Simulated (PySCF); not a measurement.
# PBE/def2-SVP (core potential, max memory mb 1860) run of MoO2F2 (SMILES [O]=[Mo](=[O])([F])[F])

Aim: the vertical singlet–triplet gap of MoO2F2 at PBE/def2-SVP (core potential, max memory mb 1860), from 2 runs. 

The calculation is run with PySCF 2.14.0.

### 1 Starting point

MoO2F2: 5 atoms, total charge 0, spin state singlet. As SMILES, `[O]=[Mo](=[O])([F])[F]`. The coordinates come from a PBE0-D4/def2-TZVP relaxation.

Bond lengths: O1–Mo2 1.663 Å, Mo2–O3 1.663 Å, Mo2–F4 1.836 Å, Mo2–F5 1.836 Å. Angles: O1–Mo2–O3 106.6°, O1–Mo2–F4 109.7°, O1–Mo2–F5 109.7°, O3–Mo2–F4 109.7°, O3–Mo2–F5 109.7°, F4–Mo2–F5 111.4°.

### 2 The energy at PBE/def2-SVP (core potential, max memory mb 1860)

File run.py:

```python
# [O]=[Mo](=[O])([F])[F]
from pyscf import gto, dft

system = gto.Mole()
system.atom = '''
O      1.181079    -1.964559     2.195295
Mo     0.010016    -0.029858     0.014173
O     -2.228365     1.663715     1.426176
F     -1.380067    -1.883301    -2.567571
F      2.511257     2.074730    -1.146497
'''
system.unit = 'bohr'
system.ecp = {'Mo': 'def2-svp'}
system.max_memory = 1860
system.basis = 'def2-svp'
system.verbose = 3
system.spin = 0
system.build()

mf = dft.RKS(system, xc='pbe')
mf.conv_tol = 1e-10
mf.grids.level = 0
mf.kernel()
if not mf.converged:
    mf = mf.newton().run(mf.mo_coeff, mf.mo_occ)

e_final = mf.e_tot
print('E(%s) = %.9f' % ('PBE', e_final))
```

Launch:

```
$ OMP_NUM_THREADS=1 python run.py
```

Standard output:

```text
converged SCF energy = -417.896774047245
E(PBE) = -417.896774047
```

Wall time 2 s (1 thread of Arm Neoverse V1, shared host); peak memory 0.2 GiB.

### 3 The triplet, same level

File run.py:

```python
from pyscf import gto, dft

mol = gto.M(
    atom='''
O      1.181079    -1.964559     2.195295
Mo     0.010016    -0.029858     0.014173
O     -2.228365     1.663715     1.426176
F     -1.380067    -1.883301    -2.567571
F      2.511257     2.074730    -1.146497
''',
    basis='def2-svp',
    spin=2,
    ecp={'Mo': 'def2-svp'},
    charge=0,
    unit='bohr',
    verbose=4,
    max_memory=1860,
)

myscf = dft.UKS(mol)
myscf.xc = 'pbe'
myscf.conv_tol = 1e-10
myscf.grids.level = 0
myscf.kernel()
if not myscf.converged:
    myscf = myscf.newton().run(myscf.mo_coeff, myscf.mo_occ)

e_tot = myscf.e_tot
print('E(%s) = %.9f' % ('PBE', e_tot))
```

Launch:

```
$ OMP_NUM_THREADS=1 python run.py
```

Standard output:

```text
PySCF version 2.14.0

[INPUT] num. atoms = 5
[INPUT] num. electrons = 48
[INPUT] charge = 0
[INPUT] spin (= nelec alpha-beta = 2S) = 2
[INPUT] symmetry False subgroup None
[INPUT] Mole.unit = bohr
[INPUT] Symbol           X                Y                Z      unit          X                Y                Z       unit  Magmom
[INPUT]  1 O      0.625000091096  -1.039599852308   1.161700085247 AA    1.181079000000  -1.964559000000   2.195295000000 Bohr   0.0
[INPUT]  2 Mo     0.005300238945  -0.015800173164   0.007500028610 AA    0.010016000000  -0.029858000000   0.014173000000 Bohr   0.0
[INPUT]  3 O     -1.179199975612   0.880400063466   0.754699837961 AA   -2.228365000000   1.663715000000   1.426176000000 Bohr   0.0
[INPUT]  4 F     -0.730300005943  -0.996599970503  -1.358700060619 AA   -1.380067000000  -1.883301000000  -2.567571000000 Bohr   0.0
[INPUT]  5 F      1.328899975163   1.097899834812  -0.606700084788 AA    2.511257000000   2.074730000000  -1.146497000000 Bohr   0.0

nuclear repulsion = 224.030303729562
number of shells = 35
number of NR pGTOs = 153
number of NR cGTOs = 87
basis = def2-svp
ecp = {'Mo': 'def2-svp'}

[... 37 lines left out ...]
[... the frontier-level lines of each cycle are left out ...]
[... 5 lines left out ...]
[... 5 lines left out ...]
[... 5 lines left out ...]
[... 5 lines left out ...]
[... 5 lines left out ...]
[... 5 lines left out ...]
[... 5 lines left out ...]
[... 5 lines left out ...]
[... 5 lines left out ...]

cycle= 10 E= -417.730366352765  delta_E= -7.82e-08  |g|= 6.97e-05  |ddm|= 0.000574


cycle= 11 E= -417.730366354965  delta_E= -2.2e-09  |g|= 8.03e-05  |ddm|= 0.000169


cycle= 12 E= -417.730366356607  delta_E= -1.64e-09  |g|= 5.22e-05  |ddm|= 0.000143


cycle= 13 E= -417.730366357764  delta_E= -1.16e-09  |g|= 1.02e-05  |ddm|= 0.000117


cycle= 14 E= -417.73036635783  delta_E= -6.68e-11  |g|= 4.06e-06  |ddm|= 1.91e-05


Extra cycle  E= -417.730366357833  delta_E= -2.27e-12  |g|= 1.04e-05  |ddm|= 7.09e-05
converged SCF energy = -417.730366357833  <S^2> = 2.0059111  2S+1 = 3.0039381
E(PBE) = -417.730366358
```

Wall time 2.5 s (1 thread of Arm Neoverse V1, shared host); peak memory 0.2 GiB.

### 4 Results

At PBE/def2-SVP (core potential, max memory mb 1860):

```
                                        quantity          value
                           singlet: total energy  -417.89677 Eh
                          singlet: dipole moment         1.02 D
                            singlet: HOMO energy       -8.31 eV
                            singlet: LUMO energy       -3.90 eV
                          singlet: HOMO–LUMO gap        4.41 eV
                           triplet: total energy  -417.73037 Eh
                          triplet: dipole moment         0.44 D
     triplet: HOMO energy (highest over α and β)       -3.65 eV
                                   triplet: ⟨S²⟩          2.006
vertical energy of the triplet above the singlet       4.528 eV
```

In words: At this shape the triplet lies 4.53 eV (104 kcal/mol) above the singlet. Mulliken charges (singlet) run from -0.29 on F5 to +1.14 on Mo2. Mulliken charges (triplet) run from -0.30 on F5 to +1.04 on Mo2; they depend strongly on the basis.
